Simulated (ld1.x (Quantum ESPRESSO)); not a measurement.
# A PAW potential for Ni, from input to tests

Aim: build the potential from the settings below, then test how well it stands in for the atom: other configurations, scattering, ghost states and the plane-wave cutoff that it needs.

The numbers are computed with ld1.x (Quantum ESPRESSO) 7.5 (LDA (PW92), scalar-relativistic, spin-unpolarised reference atom).

**1. The design**

The settings as typed:

* element: nickel (Ni, Z = 28)
* type: PAW
* frozen core: [Ne]
* valence charge: 18
* reference configuration: 3s2 3p6 3d8 4s2 4p0
* partial waves: 3s (bound): rcut 1.30, rcutus 1.50 bohr; 4s (bound): rcut 1.30, rcutus 1.50 bohr; 3p (bound): rcut 1.25, rcutus 1.70 bohr; 4p (bound, empty): rcut 1.25, rcutus 1.70 bohr; 3d (bound): rcut 1.45, rcutus 1.85 bohr; 3d channel at 3.6 Ry: rcut 1.45, rcutus 1.85 bohr
* local potential: all-electron potential smoothed inside 1.25 bohr (lloc = -1)
* core correction: Bessel-smoothed model core inside 1.35 bohr
* augmentation charge: PSQ, inside the norm-conserving radii

The nodes and maxima of the atom's own shells, from an earlier all-electron run, set the scale for the radii.

All-electron outer shells of the reference configuration (LDA (PW92), scalar-relativistic, ld1.x):

```tsv
shell	level (eV)	outermost node (bohr)	outermost maximum (bohr)
2s	-979.83	0.07	0.21
2p	-844.15	–	0.16
3s	-110.50	0.30	0.64
3p	-71.26	0.27	0.65
3d	-9.14	–	0.63
4s	-5.86	0.92	2.21
4p	-1.34	1.00	3.14
```

**2. Generating the potential**

Input file Ni.in:

```
 &input
   title='Ni', zed=28., rel=1, dft='PW', iswitch=3,
   config='[Ar] 3d8 4s2 4p0',
   nld=3, rlderiv=2.00, eminld=-10.0, emaxld=5.0, deld=0.04
 /
 &inputp
   pseudotype=3, lpaw=.true., tm=.true., lloc=-1, rcloc=1.25,
   nlcc=.true., new_core_ps=.true., rcore=1.35,
   which_augfun='PSQ', rmatch_augfun_nc=.true.,
   file_pseudopw='Ni.UPF', file_wfcaegen='ae.wfc', file_wfcncgen='nc.wfc', file_beta='beta', file_chi='chi', file_wfcusgen='us.wfc'
 /
6
3S  1  0   2.00   0.00  1.30  1.50  0.0
4S  2  0   2.00   0.00  1.30  1.50  0.0
3P  2  1   6.00   0.00  1.25  1.70  0.0
4P  3  1   0.00   0.00  1.25  1.70  0.0
3D  3  2   8.00   0.00  1.45  1.85  0.0
3D  3  2   0.00   3.60  1.45  1.85  0.0
 &test
   configts(1)='3s2 3p6 3d8 4s2 4p0'
 /
```

Run with:

```
$ ld1.x < Ni.in > Ni.out
```

Output in Ni.out (without the banner and most projector matrices):

```text
     Program LD1 v.7.5
     --------------------------- All-electron run ----------------------------

     Ni
     scalar relativistic calculation

     atomic number is 28.00
     dft =PW   lsd =0 sic =0 latt =0  beta=0.20 tr2=1.0E-14
     Exchange-correlation= PW
                           (   1   4   0   0   0   0   0)
     mesh =1195 r(mesh) =  98.77016 a.u. xmin = -7.00 dx = 0.01250
     1 Ry =  13.60569312 eV, c = 137.03599908

     n l     nl                  e(Ry)          e(Ha)          e(eV)
     1 0     1S 1( 2.00)      -602.3299      -301.1649     -8195.1153
     2 0     2S 1( 2.00)       -72.0161       -36.0081      -979.8293
     2 1     2P 1( 6.00)       -62.0442       -31.0221      -844.1544
     3 0     3S 1( 2.00)        -8.1217        -4.0608      -110.5009
     3 1     3P 1( 6.00)        -5.2375        -2.6187       -71.2598
     3 2     3D 1( 8.00)        -0.6718        -0.3359        -9.1403
     4 0     4S 1( 2.00)        -0.4307        -0.2153        -5.8596
     4 1     4P 1( 0.00)        -0.0983        -0.0492        -1.3374

     final scf error:  6.5E-15 reached in  34 iterations

     Etot =   -3036.119779 Ry,   -1518.059890 Ha,  -41308.514003 eV

     Ekin =    3076.951429 Ry,    1538.475714 Ha,   41864.056897 eV
     Encl =   -7292.255387 Ry,   -3646.127694 Ha,  -99216.188971 eV
     Eh   =    1300.594402 Ry,     650.297201 Ha,   17695.488315 eV
     Exc  =    -121.410223 Ry,     -60.705112 Ha,   -1651.870243 eV

     normalization and overlap integrals

     s(1S/1S) =  1.000000  <r> =   0.0542  <r2> =    0.0039  r(max) =   0.0353
     s(2S/2S) =  1.000000  <r> =   0.2454  <r2> =    0.0711  r(max) =   0.2055
     s(2P/2P) =  1.000000  <r> =   0.2155  <r2> =    0.0570  r(max) =   0.1641
     s(3S/3S) =  1.000000  <r> =   0.7415  <r2> =    0.6357  r(max) =   0.6410
     s(3P/3P) =  1.000000  <r> =   0.7794  <r2> =    0.7184  r(max) =   0.6491
     s(3D/3D) =  1.000000  <r> =   1.0110  <r2> =    1.3883  r(max) =   0.6252
     s(4S/4S) =  1.000000  <r> =   2.7829  <r2> =    9.0566  r(max) =   2.2096
     s(4P/4P) =  1.000000  <r> =   4.2187  <r2> =   21.6092  r(max) =   3.1355

     ------------------------ End of All-electron run ------------------------

     --------------------- Generating PAW atomic setup --------------------

      Generating local potential from pseudized AE potential:
      Matching radius rcloc =   1.2500

      Local pseudo, rcloc= 1.243 Estimated cut-off energy=    16.06 Ry

      Computing core charge for nlcc:

       r > 1.36 : true rho core
      Core charge pseudized with two Bessel functions
      Integrated core pseudo-charge :   0.00
      Wfc-us  3S rcutus= 1.519  Estimated cut-off energy=    24.61 Ry
      Wfc-us  4S rcutus= 1.519  Estimated cut-off energy=    50.82 Ry
      Wfc-us  3P rcutus= 1.721  Estimated cut-off energy=    29.72 Ry
      Wfc-us  4P rcutus= 1.721  Estimated cut-off energy=    22.87 Ry
      Wfc-us  3D rcutus= 1.855  Estimated cut-off energy=    34.28 Ry
      Wfc-us  3D rcutus= 1.855  Estimated cut-off energy=    32.12 Ry

     Required augmentation: PSQ   radius:    1.850000

     Q pseudized with Bessel functions
     Expected ecutrho=     252.2265 due to l1=  1   l2=  2

     Estimated PAW energy = -423.628670 Ryd

     The PAW screened D coefficients
    -1.32850     3.44995     0.00000     0.00000     0.00000     0.00000
     3.44995     2.16252     0.00000     0.00000     0.00000     0.00000
     0.00000     0.00000    -4.46810    -0.36446     0.00000     0.00000
     0.00000     0.00000    -0.36446     0.05640     0.00000     0.00000
     0.00000     0.00000     0.00000     0.00000    -1.14374     0.25454
     0.00000     0.00000     0.00000     0.00000     0.25454     0.58000

     The PAW descreened D coefficients (US)
     3.03374    -0.36582     0.00000     0.00000     0.00000     0.00000
    -0.36582    -2.67669     0.00000     0.00000     0.00000     0.00000
     0.00000     0.00000     5.67875     1.31321     0.00000     0.00000
     0.00000     0.00000     1.31321     0.29256     0.00000     0.00000
     0.00000     0.00000     0.00000     0.00000     6.88556     3.94139
     0.00000     0.00000     0.00000     0.00000     3.94139     2.09681

     ------------------- End of pseudopotential generation -------------------

     [... the all-electron block is printed once more ...]


     Computing logarithmic derivative in   2.01187
     Computing logarithmic derivative in   2.01187
     Computing the partial wave expansion
     R is outside the sphere for l=    0 j= 0.00
     R is outside the sphere for l=    0 j= 0.00
     R is outside the sphere for l=    1 j= 0.00
     R is outside the sphere for l=    1 j= 0.00
     R is outside the sphere for l=    2 j= 0.00
     R is outside the sphere for l=    2 j= 0.00

     ---------------------- Testing the pseudopotential ----------------------

     Ni
     scalar relativistic calculation

     atomic number is 28.00   valence charge is 18.00
     dft = SLA  PW   NOGX NOGC   lsd =0 sic =0 latt =0  beta=0.20 tr2=1.0E-14
     mesh =1195 r(mesh) =  98.77016 xmin = -7.00 dx = 0.01250

     n l     nl             e AE (Ry)        e PS (Ry)    De AE-PS (Ry)
     1 0     3S   1( 2.00)       -8.12167       -8.12163       -0.00004
     2 1     3P   1( 6.00)       -5.23750       -5.23746       -0.00004
     3 2     3D   1( 8.00)       -0.67180       -0.67177       -0.00003
     2 0     4S   1( 2.00)       -0.43067       -0.43067       -0.00000
     3 1     4P   1( 0.00)       -0.09830       -0.09830       -0.00000

     eps = 4.1E-16  iter =  6

     Etot =   -3036.119779 Ry,   -1518.059890 Ha,  -41308.514003 eV
     Etotps =  -423.628664 Ry,    -211.814332 Ha,   -5763.761604 eV

     Ekin =     381.461860 Ry,     190.730930 Ha,    5190.053006 eV
     Encl =    -980.092049 Ry,    -490.046024 Ha,  -13334.831650 eV
     Ehrt =     296.411852 Ry,     148.205926 Ha,    4032.888692 eV
     Ecxc =    -121.410327 Ry,     -60.705164 Ha,   -1651.871652 eV
     (Ecc =      -0.000025 Ry,      -0.000012 Ha,      -0.000334 eV)

     ---------------------- End of pseudopotential test ----------------------
```

Wall time 1.3 s (1 thread of Neoverse-V1, shared host). (Generation and the later configuration tests together.)

Partial waves on a coarse radial grid (AE all-electron, PS pseudo):

| r (bohr) | 3d AE | 3d PS |
| --- | --- | --- |
| 0.093 | 0.0802 | 0.0010 |
| 0.185 | 0.3177 | 0.0078 |
| 0.278 | 0.5802 | 0.0253 |
| 0.370 | 0.7819 | 0.0565 |
| 0.463 | 0.9088 | 0.1032 |
| 0.555 | 0.9681 | 0.1631 |
| 0.648 | 0.9791 | 0.2342 |
| 0.740 | 0.9581 | 0.3099 |
| 0.833 | 0.9177 | 0.3856 |
| 0.925 | 0.8676 | 0.4538 |
| 1.018 | 0.8122 | 0.5103 |
| 1.110 | 0.7564 | 0.5499 |
| 1.203 | 0.7011 | 0.5716 |
| 1.295 | 0.6485 | 0.5750 |
| 1.388 | 0.5983 | 0.5623 |
| 1.480 | 0.5519 | 0.5373 |
| 1.573 | 0.5082 | 0.5041 |
| 1.665 | 0.4683 | 0.4677 |
| 1.758 | 0.4310 | 0.4310 |
| 1.850 | 0.3971 | 0.3971 |
| 1.943 | 0.3655 | 0.3655 |
| 2.035 | 0.3368 | 0.3368 |
| 2.128 | 0.3101 | 0.3101 |
| 2.220 | 0.2859 | 0.2859 |
| 2.313 | 0.2634 | 0.2634 |
| 2.405 | 0.2430 | 0.2430 |

**3. Testing the new file in other configurations**

Input file Ni.test.in:

```
 &input
   title='Ni', zed=28., rel=1, dft='PW', iswitch=2,
   config='[Ar] 3d8 4s2 4p0'
 /
 &test
   file_pseudo='Ni.UPF', nconf=10,
   configts(1)='3s2 3p6 3d8 4s2 4p0',
   configts(2)='3s2 3p6 3d8 4s1 4p0',
   configts(3)='3s2 3p6 3d8 4s0 4p0',
   configts(4)='3s2 3p6 3d7 4s0 4p0',
   configts(5)='3s2 3p6 3d9 4s0 4p0',
   configts(6)='3s2 3p6 3d8 4s0 4p1',
   configts(7)='3s2 3p5 3d8 4s2 4p0',
   configts(8)='3s2 3p6 3d8 4s1 4p1',
   configts(9)='3s2 3p6 3d8 4s2 4p0', lsdts(9)=1,
   configts(10)='3s2 3p6 3d8 4s1 4p0', lsdts(10)=1
 /
```

Run with:

```
$ ld1.x < Ni.test.in > Ni.test.out
```

Ni.test.out, the pseudopotential blocks, each with the warnings that came before it:

```text
     ---------------------- Testing the pseudopotential ----------------------

     Ni
     scalar relativistic calculation

     atomic number is 28.00   valence charge is 18.00
     dft =SLA  PW   NOGX NOGC   lsd =0 sic =0 latt =0  beta=0.20 tr2=1.0E-14
     mesh =1195 r(mesh) =  98.77016 xmin = -7.00 dx = 0.01250

     n l     nl             e AE (Ry)        e PS (Ry)    De AE-PS (Ry)
     1 0     3S   1( 2.00)       -8.12167       -8.12163       -0.00004
     2 1     3P   1( 6.00)       -5.23750       -5.23746       -0.00004
     3 2     3D   1( 8.00)       -0.67180       -0.67177       -0.00003
     2 0     4S   1( 2.00)       -0.43067       -0.43067       -0.00000
     3 1     4P   1( 0.00)       -0.09830       -0.09830       -0.00000

     eps = 4.1E-16  iter =  6

     Etot =   -3036.119779 Ry,   -1518.059890 Ha,  -41308.514003 eV
     Etotps =  -423.628664 Ry,    -211.814332 Ha,   -5763.761604 eV

     Ekin =     381.461860 Ry,     190.730930 Ha,    5190.053006 eV
     Encl =    -980.092049 Ry,    -490.046024 Ha,  -13334.831650 eV
     Ehrt =     296.411852 Ry,     148.205926 Ha,    4032.888692 eV
     Ecxc =    -121.410327 Ry,     -60.705164 Ha,   -1651.871652 eV
     (Ecc =      -0.000025 Ry,      -0.000012 Ha,      -0.000334 eV)

     ---------------------- End of pseudopotential test ----------------------

     ---------------------- Testing the pseudopotential ----------------------

     Ni
     [...]
     n l     nl             e AE (Ry)        e PS (Ry)    De AE-PS (Ry)
     1 0     3S   1( 2.00)       -8.79713       -8.79694       -0.00019
     2 1     3P   1( 6.00)       -5.91373       -5.91360       -0.00014
     3 2     3D   1( 8.00)       -1.34235       -1.34225       -0.00010
     2 0     4S   1( 1.00)       -0.99266       -0.99272        0.00006
     3 1     4P   1( 0.00)       -0.57281       -0.57287        0.00006

     eps = 7.8E-15  iter = 11

     Etot =   -3035.414623 Ry,   -1517.707312 Ha,  -41298.919866 eV
     Etotps =  -422.923418 Ry,    -211.461709 Ha,   -5754.166243 eV
     dEtot_ae =       0.705156 Ry
     dEtot_ps =       0.705246 Ry,   Delta E=      -0.000090 Ry

     [...]
     ---------------------- End of pseudopotential test ----------------------

     Warning: n=1, l=0 expected 0 nodes, found 1
     Warning: n=2, l=1 expected 0 nodes, found 1
     ---------------------- Testing the pseudopotential ----------------------

     Ni
     [...]
     n l     nl             e AE (Ry)        e PS (Ry)    De AE-PS (Ry)
     1 0     3S   1( 2.00)       -9.57527       -9.57475       -0.00052
     2 1     3P   1( 6.00)       -6.69241       -6.69201       -0.00040
     3 2     3D   1( 8.00)       -2.11016       -2.10985       -0.00032
     2 0     4S   1( 0.00)       -1.60490       -1.60508        0.00018
     3 1     4P   1( 0.00)       -1.10631       -1.10671        0.00040

     eps = 8.7E-16  iter = 11

     Etot =   -3034.117141 Ry,   -1517.058571 Ha,  -41281.266723 eV
     Etotps =  -421.625704 Ry,    -210.812852 Ha,   -5736.509943 eV
     dEtot_ae =       2.002638 Ry
     dEtot_ps =       2.002960 Ry,   Delta E=      -0.000322 Ry

     [...]
     ---------------------- End of pseudopotential test ----------------------
```

7 tests gave no usable energy difference (3s2 3p6 3d7 4s0 4p0; 3s2 3p6 3d9 4s0 4p0; 3s2 3p6 3d8 4s0 4p1; 3s2 3p5 3d8 4s2 4p0; others); the test run stopped with "negative rho".

Excitation and ionisation energies from 3s2 3p6 3d8 4s2 4p0, with the error of the potential. A star marks tests that logged a warning.

```tsv
valence configuration	charge	ΔE all-electron (eV)	error AE − PS (meV)
3s2 3p6 3d8 4s1 4p0	+1	9.594	-1.2
3s2 3p6 3d8 4s0 4p0 *	+2	27.247	-4.4
```

**4. Scattering by logarithmic derivatives**

Taken from the files of the generation run. The phase is arctan(r·u′/u) with u = r·R, unwrapped, with energies in Ry. A pole is an energy at which the radial function vanishes at the test radius. The pseudo phase is shifted by a multiple of π to meet the all-electron one at the reference energy. Levels narrower than the energy grid can be missing from the poles. Left out: s, where the overlap operator is not positive , so their phases aren't trusted. The last column is the largest difference on the grid between −1 and +1 Ry.

```tsv
channel	radius (bohr)	reference (Ry)	poles AE	poles PS	window around the reference with phases within 0.05 rad (Ry)	largest difference near zero (rad)
p	2.01	-0.10	-5.17	-5.17, 4.70	the whole range	0.007
d	2.01	-0.67	-0.37	-0.37	the whole range	0.002
```

Phases (rad) along the scan:

| E (Ry) | p AE | p PS | d AE | d PS |
| --- | --- | --- | --- | --- |
| -10.00 | 1.405 | 1.405 | 1.416 | 1.415 |
| -9.52 | 1.400 | 1.400 | 1.412 | 1.412 |
| -9.04 | 1.395 | 1.395 | 1.408 | 1.408 |
| -8.56 | 1.389 | 1.389 | 1.403 | 1.403 |
| -8.08 | 1.382 | 1.382 | 1.399 | 1.398 |
| -7.60 | 1.374 | 1.373 | 1.394 | 1.393 |
| -7.12 | 1.364 | 1.364 | 1.388 | 1.387 |
| -6.64 | 1.351 | 1.351 | 1.381 | 1.381 |
| -6.16 | 1.331 | 1.331 | 1.374 | 1.374 |
| -5.68 | 1.279 | 1.278 | 1.366 | 1.366 |
| -5.20 | -1.503 | -1.503 | 1.357 | 1.357 |
| -4.72 | -1.756 | -1.756 | 1.347 | 1.346 |
| -4.24 | -1.792 | -1.793 | 1.335 | 1.334 |
| -3.76 | -1.817 | -1.818 | 1.320 | 1.319 |
| -3.28 | -1.841 | -1.841 | 1.301 | 1.300 |
| -2.80 | -1.867 | -1.868 | 1.277 | 1.276 |
| -2.32 | -1.899 | -1.899 | 1.242 | 1.241 |
| -1.84 | -1.939 | -1.939 | 1.184 | 1.183 |
| -1.36 | -1.992 | -1.993 | 1.050 | 1.049 |
| -0.88 | -2.068 | -2.069 | 0.173 | 0.171 |
| -0.40 | -2.186 | -2.186 | -1.547 | -1.547 |
| 0.08 | -2.384 | -2.384 | -1.758 | -1.758 |
| 0.56 | -2.748 | -2.751 | -1.858 | -1.860 |
| 1.04 | -3.334 | -3.347 | -1.950 | -1.951 |
| 1.52 | -3.883 | -3.903 | -2.063 | -2.065 |
| 2.00 | -4.203 | -4.224 | -2.237 | -2.239 |
| 2.48 | -4.381 | -4.402 | -2.549 | -2.551 |
| 2.96 | -4.488 | -4.511 | -3.112 | -3.113 |
| 3.44 | -4.560 | -4.586 | -3.748 | -3.748 |
| 3.92 | -4.613 | -4.642 | -4.137 | -4.137 |
| 4.40 | -4.653 | -4.687 | -4.342 | -4.343 |
| 4.88 | -4.686 | -4.728 | -4.462 | -4.463 |

**5. Cutoff and ghost test in a Bessel basis**

This step uses the generator's waves and projectors in a separate script. Basis: spherical Bessel functions vanishing at 20 bohr, q² up to the cutoff; potential fixed at the reference.

No cutoffs are read. The overlap operator is not positive in s (lowest eigenvalue -0.071), so the test is not defined there. The ghost test is not conclusive.

**6. Outcome**

| quantity | value |
| --- | --- |
| cutoffs | not determined |
| bound ghosts | not determined |
| largest test error (AE − PS) | -4.4 meV, for 3s2 3p6 3d8 4s0 4p0 (this test logged a warning) (7 tests unsolved) |
| largest phase difference near zero energy, channels read | 0.007 rad |
| lowest eigenvalue of the overlap (Bessel basis) | -0.071 (s) |
| density cutoff estimated by the generator | 252 Ry |

In words: The overlap operator is not positive definite in s, so a plane-wave run would break down once the basis is large enough. The worst unpolarised test, 3s2 3p6 3d8 4s0 4p0, is off by 4.4 meV on 27.2 eV; by total energies transferability rates as very good where solved. The test run broke off, so later configurations gave nothing; the verdict rests on few tests. No cutoffs are read. Ghosts could not be judged. Near zero energy the phases of the channels with partial waves that could be evaluated agree within 0.007 rad.
